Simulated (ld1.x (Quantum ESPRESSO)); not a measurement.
# Curium: generating and testing a PAW potential, part 2 of 2

Do these settings give a usable potential? It is generated, then checked for transferability, scattering, ghosts and hardness.

ld1.x (Quantum ESPRESSO) 7.5; PBEsol, scalar-relativistic. The steps go on from the part before.

**3. Testing the new file in other configurations**

The input, Cm.test.in:

```
 &input
   title='Cm', zed=96., rel=1, dft='PBESOL', iswitch=2,
   config='[Rn] 5f7 6d1 7s1.75 7p0.25'
 /
 &test
   file_pseudo='Cm.UPF', nconf=8,
   configts(1)='5f7 6s2 6p6 6d1 7s1.75 7p0.25',
   configts(2)='5f7 6s2 6p6 6d1 7s2 7p0',
   configts(3)='5f7 6s2 6p6 6d1 7s1 7p0',
   configts(4)='5f7 6s2 6p6 6d1 7s0 7p0',
   configts(5)='5f8 6s2 6p6 6d0 7s1 7p0',
   configts(6)='5f7 6s2 6p6 6d0 7s2 7p1',
   configts(7)='5f7 6s2 6p6 6d0 7s0 7p0',
   configts(8)='5f7 6s1 6p6 6d1 7s2 7p0'
 /
```

The run is started by

```sh
$ ld1.x < Cm.test.in > Cm.test.out
```

Cm.test.out, the pseudopotential blocks:

```text
     ---------------------- Testing the pseudopotential ----------------------

     Cm
     scalar relativistic calculation

     atomic number is 96.00   valence charge is 18.00
     dft =SLA  PW   PSX  PSC   lsd =0 sic =0 latt =0  beta=0.20 tr2=1.0E-14
     mesh =1295 r(mesh) = 100.54967 xmin = -7.00 dx = 0.01250

     n l     nl             e AE (Ry)        e PS (Ry)    De AE-PS (Ry)
     4 3     5F   1( 7.00)       -0.53065       -0.53026       -0.00038
     1 0     6S   1( 2.00)       -4.15471       -4.15465       -0.00006
     2 1     6P   1( 6.00)       -1.93964       -1.93952       -0.00012
     3 2     6D   1( 1.00)       -0.17259       -0.17256       -0.00003
     2 0     7S   1( 1.75)       -0.35423       -0.35423        0.00000
     3 1     7P   1( 0.25)       -0.09442       -0.09443        0.00001

     eps = 6.4E-15  iter = 15

     Etot =  -62436.411635 Ry,  -31218.205818 Ha, -849490.656407 eV
     Etotps = -1166.383784 Ry,    -583.191892 Ha,  -15869.459830 eV

     Ekin =     392.219258 Ry,     196.109629 Ha,    5336.414863 eV
     Encl =    -726.524196 Ry,    -363.262098 Ha,   -9884.865260 eV
     Ehrt =     173.196002 Ry,      86.598001 Ha,    2356.451650 eV
     Ecxc =   -1005.274848 Ry,    -502.637424 Ha,  -13677.461082 eV
     (Ecc =    -101.023769 Ry,     -50.511885 Ha,   -1374.498405 eV)

     ---------------------- End of pseudopotential test ----------------------

     ---------------------- Testing the pseudopotential ----------------------

     Cm
     scalar relativistic calculation

     atomic number is 96.00   valence charge is 18.00
     dft =SLA  PW   PSX  PSC   lsd =0 sic =0 latt =0  beta=0.20 tr2=1.0E-14
     mesh =1295 r(mesh) = 100.54967 xmin = -7.00 dx = 0.01250

     n l     nl             e AE (Ry)        e PS (Ry)    De AE-PS (Ry)
     4 3     5F   1( 7.00)       -0.50037       -0.49977       -0.00060
     1 0     6S   1( 2.00)       -4.12400       -4.12394       -0.00006
     2 1     6P   1( 6.00)       -1.90919       -1.90902       -0.00018
     3 2     6D   1( 1.00)       -0.14932       -0.14928       -0.00004
     2 0     7S   1( 2.00)       -0.33498       -0.33500        0.00002
     3 1     7P   1( 0.00)       -0.07955       -0.07957        0.00003

     eps = 7.4E-16  iter = 17

     Etot =  -62436.475993 Ry,  -31218.237997 Ha, -849491.532047 eV
     Etotps = -1166.448171 Ry,    -583.224086 Ha,  -15870.335860 eV
     dEtot_ae =      -0.064358 Ry
     dEtot_ps =      -0.064387 Ry,   Delta E=       0.000029 Ry

     Ekin =     392.343076 Ry,     196.171538 Ha,    5338.099492 eV
     Encl =    -727.209610 Ry,    -363.604805 Ha,   -9894.190785 eV
     Ehrt =     173.725575 Ry,      86.862787 Ha,    2363.656855 eV
     Ecxc =   -1005.307212 Ry,    -502.653606 Ha,  -13677.901422 eV
     (Ecc =    -101.023769 Ry,     -50.511885 Ha,   -1374.498405 eV)

     ---------------------- End of pseudopotential test ----------------------

     ---------------------- Testing the pseudopotential ----------------------

     Cm
     scalar relativistic calculation

     atomic number is 96.00   valence charge is 18.00
     dft =SLA  PW   PSX  PSC   lsd =0 sic =0 latt =0  beta=0.20 tr2=1.0E-14
     mesh =1295 r(mesh) = 100.54967 xmin = -7.00 dx = 0.01250

     n l     nl             e AE (Ry)        e PS (Ry)    De AE-PS (Ry)
     4 3     5F   1( 7.00)       -0.97332       -0.97242       -0.00090
     1 0     6S   1( 2.00)       -4.59854       -4.59943        0.00089
     2 1     6P   1( 6.00)       -2.38313       -2.38305       -0.00008
     3 2     6D   1( 1.00)       -0.57819       -0.57813       -0.00006
     2 0     7S   1( 1.00)       -0.72878       -0.72891        0.00013
     3 1     7P   1( 0.00)       -0.39938       -0.39977        0.00038

     eps = 9.5E-15  iter = 21

     Etot =  -62435.948403 Ry,  -31217.974202 Ha, -849484.353818 eV
     Etotps = -1165.920199 Ry,    -582.960099 Ha,  -15863.152430 eV
     dEtot_ae =       0.463232 Ry
     dEtot_ps =       0.463585 Ry,   Delta E=      -0.000354 Ry

     Ekin =     391.355501 Ry,     195.677750 Ha,    5324.662847 eV
     Encl =    -717.788806 Ry,    -358.894403 Ha,   -9766.014222 eV
     Ehrt =     165.505051 Ry,      82.752526 Ha,    2251.810935 eV
     Ecxc =   -1004.991945 Ry,    -502.495972 Ha,  -13673.611989 eV
     (Ecc =    -101.023769 Ry,     -50.511885 Ha,   -1374.498405 eV)

     ---------------------- End of pseudopotential test ----------------------

     ---------------------- Testing the pseudopotential ----------------------

     Cm
     scalar relativistic calculation

     atomic number is 96.00   valence charge is 18.00
     dft =SLA  PW   PSX  PSC   lsd =0 sic =0 latt =0  beta=0.20 tr2=1.0E-14
     mesh =1295 r(mesh) = 100.54967 xmin = -7.00 dx = 0.01250

     n l     nl             e AE (Ry)        e PS (Ry)    De AE-PS (Ry)
     4 3     5F   1( 7.00)       -1.51942       -1.52161        0.00219
     1 0     6S   1( 2.00)       -5.14766       -5.14938        0.00171
     2 1     6P   1( 6.00)       -2.92835       -2.92928        0.00092
     3 2     6D   1( 1.00)       -1.06583       -1.06591        0.00008
     2 0     7S   1( 0.00)       -1.16038       -1.16010       -0.00028
     3 1     7P   1( 0.00)       -0.76060       -0.76161        0.00101

     eps = 1.9E-15  iter = 15

     Etot =  -62435.007172 Ry,  -31217.503586 Ha, -849471.547716 eV
     Etotps = -1164.978416 Ry,    -582.489208 Ha,  -15850.338829 eV
     dEtot_ae =       1.404463 Ry
     dEtot_ps =       1.405368 Ry,   Delta E=      -0.000905 Ry

     Ekin =     389.382893 Ry,     194.691447 Ha,    5297.824156 eV
     Encl =    -706.197564 Ry,    -353.098782 Ha,   -9608.307334 eV
     Ehrt =     156.475123 Ry,      78.237562 Ha,    2128.952506 eV
     Ecxc =   -1004.638869 Ry,    -502.319435 Ha,  -13668.808157 eV
     (Ecc =    -101.023769 Ry,     -50.511885 Ha,   -1374.498405 eV)

     ---------------------- End of pseudopotential test ----------------------

     ---------------------- Testing the pseudopotential ----------------------

     Cm
     scalar relativistic calculation

     atomic number is 96.00   valence charge is 18.00
     dft =SLA  PW   PSX  PSC   lsd =0 sic =0 latt =0  beta=0.20 tr2=1.0E-14
     mesh =1295 r(mesh) = 100.54967 xmin = -7.00 dx = 0.01250

     n l     nl             e AE (Ry)        e PS (Ry)    De AE-PS (Ry)
     4 3     5F   1( 8.00)       -0.69829       -0.70371        0.00542  !
     1 0     6S   1( 2.00)       -4.34944       -4.35184        0.00240
     2 1     6P   1( 6.00)       -2.19157       -2.19643        0.00487
     3 2     6D   1( 0.00)       -0.48958       -0.49082        0.00124
     2 0     7S   1( 1.00)       -0.67166       -0.66890       -0.00276
     3 1     7P   1( 0.00)       -0.36967       -0.37207        0.00240

     eps = 7.9E-15  iter = 20

     Etot =  -62436.252086 Ry,  -31218.126043 Ha, -849488.485626 eV
     Etotps = -1166.222588 Ry,    -583.111294 Ha,  -15867.266645 eV
     dEtot_ae =       0.159549 Ry
     dEtot_ps =       0.161196 Ry,   Delta E=      -0.001647 Ry

     Ekin =     389.918586 Ry,     194.959293 Ha,    5305.112621 eV
     Encl =    -719.899834 Ry,    -359.949917 Ha,   -9794.736221 eV
     Ehrt =     169.311110 Ry,      84.655555 Ha,    2303.595011 eV
     Ecxc =   -1005.552450 Ry,    -502.776225 Ha,  -13681.238056 eV
     (Ecc =    -101.023769 Ry,     -50.511885 Ha,   -1374.498405 eV)

     ---------------------- End of pseudopotential test ----------------------

     ---------------------- Testing the pseudopotential ----------------------

     Cm
     scalar relativistic calculation

     atomic number is 96.00   valence charge is 18.00
     dft =SLA  PW   PSX  PSC   lsd =0 sic =0 latt =0  beta=0.20 tr2=1.0E-14
     mesh =1295 r(mesh) = 100.54967 xmin = -7.00 dx = 0.01250

     n l     nl             e AE (Ry)        e PS (Ry)    De AE-PS (Ry)
     4 3     5F   1( 7.00)       -0.69483       -0.70049        0.00566  !
     1 0     6S   1( 2.00)       -4.32392       -4.32290       -0.00103
     2 1     6P   1( 6.00)       -2.09991       -2.10200        0.00210
     3 2     6D   1( 0.00)       -0.28040       -0.28151        0.00111
     2 0     7S   1( 2.00)       -0.43464       -0.43465        0.00001
     3 1     7P   1( 1.00)       -0.14304       -0.14276       -0.00028

     eps = 9.3E-15  iter = 20

     Etot =  -62436.373516 Ry,  -31218.186758 Ha, -849490.137765 eV
     Etotps = -1166.345345 Ry,    -583.172673 Ha,  -15868.936846 eV
     dEtot_ae =       0.038120 Ry
     dEtot_ps =       0.038439 Ry,   Delta E=      -0.000319 Ry

     Ekin =     392.742715 Ry,     196.371357 Ha,    5343.536851 eV
     Encl =    -724.389849 Ry,    -362.194925 Ha,   -9855.825987 eV
     Ehrt =     170.385519 Ry,      85.192759 Ha,    2318.213078 eV
     Ecxc =   -1005.083730 Ry,    -502.541865 Ha,  -13674.860787 eV
     (Ecc =    -101.023769 Ry,     -50.511885 Ha,   -1374.498405 eV)

     ---------------------- End of pseudopotential test ----------------------

     ---------------------- Testing the pseudopotential ----------------------

     Cm
     scalar relativistic calculation

     atomic number is 96.00   valence charge is 18.00
     dft =SLA  PW   PSX  PSC   lsd =0 sic =0 latt =0  beta=0.20 tr2=1.0E-14
     mesh =1295 r(mesh) = 100.54967 xmin = -7.00 dx = 0.01250

     n l     nl             e AE (Ry)        e PS (Ry)    De AE-PS (Ry)
     4 3     5F   1( 7.00)       -2.25877       -2.25877        0.00000
     1 0     6S   1( 2.00)       -5.89396       -5.89522        0.00126
     2 1     6P   1( 6.00)       -3.65394       -3.65451        0.00057
     3 2     6D   1( 0.00)       -1.69603       -1.69619        0.00016
     2 0     7S   1( 0.00)       -1.69916       -1.69920        0.00004
     3 1     7P   1( 0.00)       -1.20874       -1.21182        0.00308

     eps = 4.9E-15  iter = 23

     Etot =  -62433.632361 Ry,  -31216.816181 Ha, -849452.842458 eV
     Etotps = -1163.602922 Ry,    -581.801461 Ha,  -15831.624272 eV
     dEtot_ae =       2.779274 Ry
     dEtot_ps =       2.780862 Ry,   Delta E=      -0.001588 Ry

     Ekin =     388.729036 Ry,     194.364518 Ha,    5288.927973 eV
     Encl =    -693.218582 Ry,    -346.609291 Ha,   -9431.719298 eV
     Ehrt =     144.963867 Ry,      72.481934 Ha,    1972.333893 eV
     Ecxc =   -1004.077243 Ry,    -502.038621 Ha,  -13661.166840 eV
     (Ecc =    -101.023769 Ry,     -50.511885 Ha,   -1374.498405 eV)

     ---------------------- End of pseudopotential test ----------------------

     ---------------------- Testing the pseudopotential ----------------------

     Cm
     scalar relativistic calculation

     atomic number is 96.00   valence charge is 18.00
     dft =SLA  PW   PSX  PSC   lsd =0 sic =0 latt =0  beta=0.20 tr2=1.0E-14
     mesh =1295 r(mesh) = 100.54967 xmin = -7.00 dx = 0.01250

     n l     nl             e AE (Ry)        e PS (Ry)    De AE-PS (Ry)
     4 3     5F   1( 7.00)       -1.33028       -1.32039       -0.00989  !
     1 0     6S   1( 1.00)       -4.94005       -4.93929       -0.00076
     2 1     6P   1( 6.00)       -2.66617       -2.66446       -0.00171
     3 2     6D   1( 1.00)       -0.73460       -0.73374       -0.00086
     2 0     7S   1( 2.00)       -0.82551       -0.82608        0.00057
     3 1     7P   1( 0.00)       -0.45065       -0.45203        0.00138

     eps = 4.1E-15  iter = 34

     Etot =  -62431.961486 Ry,  -31215.980743 Ha, -849430.109049 eV
     Etotps = -1161.928933 Ry,    -580.964466 Ha,  -15808.848487 eV
     dEtot_ae =       4.450149 Ry
     dEtot_ps =       4.454852 Ry,   Delta E=      -0.004703 Ry

     Ekin =     386.562408 Ry,     193.281204 Ha,    5259.449499 eV
     Encl =    -704.489047 Ry,    -352.244523 Ha,   -9585.061781 eV
     Ehrt =     160.402980 Ry,      80.201490 Ha,    2182.393728 eV
     Ecxc =   -1004.405274 Ry,    -502.202637 Ha,  -13665.629933 eV
     (Ecc =    -101.023769 Ry,     -50.511885 Ha,   -1374.498405 eV)

     ---------------------- End of pseudopotential test ----------------------
```

Excitation and ionisation energies from 5f7 6s2 6p6 6d1 7s1.75 7p0.25, with the error of the potential.

| valence configuration | charge | ΔE all-electron (eV) | error AE − PS (meV) |
| --- | --- | --- | --- |
| 5f7 6s2 6p6 6d1 7s2 7p0 | 0 | -0.876 | +0.4 |
| 5f7 6s2 6p6 6d1 7s1 7p0 | +1 | 6.303 | -4.8 |
| 5f7 6s2 6p6 6d1 7s0 7p0 | +2 | 19.109 | -12 |
| 5f8 6s2 6p6 6d0 7s1 7p0 | +1 | 2.171 | -22 |
| 5f7 6s2 6p6 6d0 7s2 7p1 | 0 | 0.519 | -4.3 |
| 5f7 6s2 6p6 6d0 7s0 7p0 | +3 | 37.814 | -22 |
| 5f7 6s1 6p6 6d1 7s2 7p0 | +1 | 60.547 | -64 |

**4. Scattering by logarithmic derivatives**

Taken from the files of the generation run. The phase is arctan(r·u′/u) with u = r·R, unwrapped, with energies in Ry. A pole is an energy at which the radial function vanishes at the test radius. The pseudo phase is shifted by a multiple of π to meet the all-electron one at the reference energy. Levels narrower than the energy grid can be missing from the poles. Left out: s, p, where the overlap operator is not positive , so their phases aren't trusted. The last column is the largest difference on the grid between −1 and +1 Ry.

| channel | radius (bohr) | reference (Ry) | poles AE | poles PS | window around the reference with phases within 0.05 rad (Ry) | largest difference near zero (rad) |
| --- | --- | --- | --- | --- | --- | --- |
| d | 2.77 | -0.17 | 1.13 | 1.13 | below 3.5 | 0.000 |
| f | 2.77 | -0.53 | -0.43, 4.60 | -0.43, 4.59 | the whole range | 0.004 |

Phases (rad) along the scan:

| E (Ry) | f AE | f PS | d AE | d PS |
| --- | --- | --- | --- | --- |
| -6.00 | 1.429 | 1.429 | 1.418 | 1.418 |
| -5.48 | 1.423 | 1.423 | 1.410 | 1.410 |
| -4.96 | 1.416 | 1.416 | 1.401 | 1.401 |
| -4.44 | 1.408 | 1.408 | 1.390 | 1.390 |
| -3.92 | 1.399 | 1.399 | 1.376 | 1.376 |
| -3.40 | 1.388 | 1.388 | 1.359 | 1.359 |
| -2.88 | 1.374 | 1.374 | 1.336 | 1.336 |
| -2.36 | 1.355 | 1.355 | 1.304 | 1.304 |
| -1.84 | 1.329 | 1.329 | 1.254 | 1.254 |
| -1.32 | 1.284 | 1.284 | 1.162 | 1.161 |
| -0.80 | 1.109 | 1.109 | 0.927 | 0.927 |
| -0.28 | -1.719 | -1.719 | -0.107 | -0.107 |
| 0.24 | -1.866 | -1.865 | -1.227 | -1.227 |
| 0.76 | -1.988 | -1.988 | -1.487 | -1.487 |
| 1.28 | -2.220 | -2.221 | -1.597 | -1.597 |
| 1.80 | -2.888 | -2.891 | -1.671 | -1.672 |
| 2.32 | -3.963 | -3.966 | -1.740 | -1.743 |
| 2.84 | -4.386 | -4.387 | -1.827 | -1.836 |
| 3.36 | -4.549 | -4.550 | -1.975 | -2.010 |
| 3.88 | -4.636 | -4.637 | -2.340 | -2.539 |
| 4.40 | -4.694 | -4.695 | -3.410 | -3.868 |
| 4.92 | -4.740 | -4.741 | -4.183 | -4.380 |

**5. Cutoff and ghost test in a Bessel basis**

A separate test, outside the generator: the pseudo-atom's Hamiltonian at the reference potential is diagonalised in spherical Bessel functions j_l(qr) that vanish at 20 bohr, with q² up to the cutoff.

No cutoffs are read. The overlap operator is not positive in s, p (lowest eigenvalue -0.907), so the test is not defined there. The ghost test is not conclusive.

**6. What came out**

The summary covers parts 1 to 2.

```
                                                quantity                                 value
                                                 cutoffs                        not determined
                                            bound ghosts                        not determined
                            largest test error (AE − PS)  -64 meV, for 5f7 6s1 6p6 6d1 7s2 7p0
largest phase difference near zero energy, channels read                             0.004 rad
         lowest eigenvalue of the overlap (Bessel basis)                            -0.907 (s)
```

In words: The overlap operator is not positive definite in s, p, so a plane-wave run would break down once the basis is large enough. The worst unpolarised test, 5f7 6s1 6p6 6d1 7s2 7p0, is off by 64 meV on 60.5 eV; by total energies transferability rates as fair. That test lies far up in energy; among those under 40 eV, nearer to bonding, the largest error is 22 meV. No cutoffs are read. Ghosts could not be judged. Near zero energy the phases of the channels with partial waves that could be evaluated agree within 0.004 rad. All of this concerns the isolated atom, not yet a solid.

The run behind this took 3.8 s of wall time on one thread of Arm Neoverse V1. The machine was shared with other jobs.
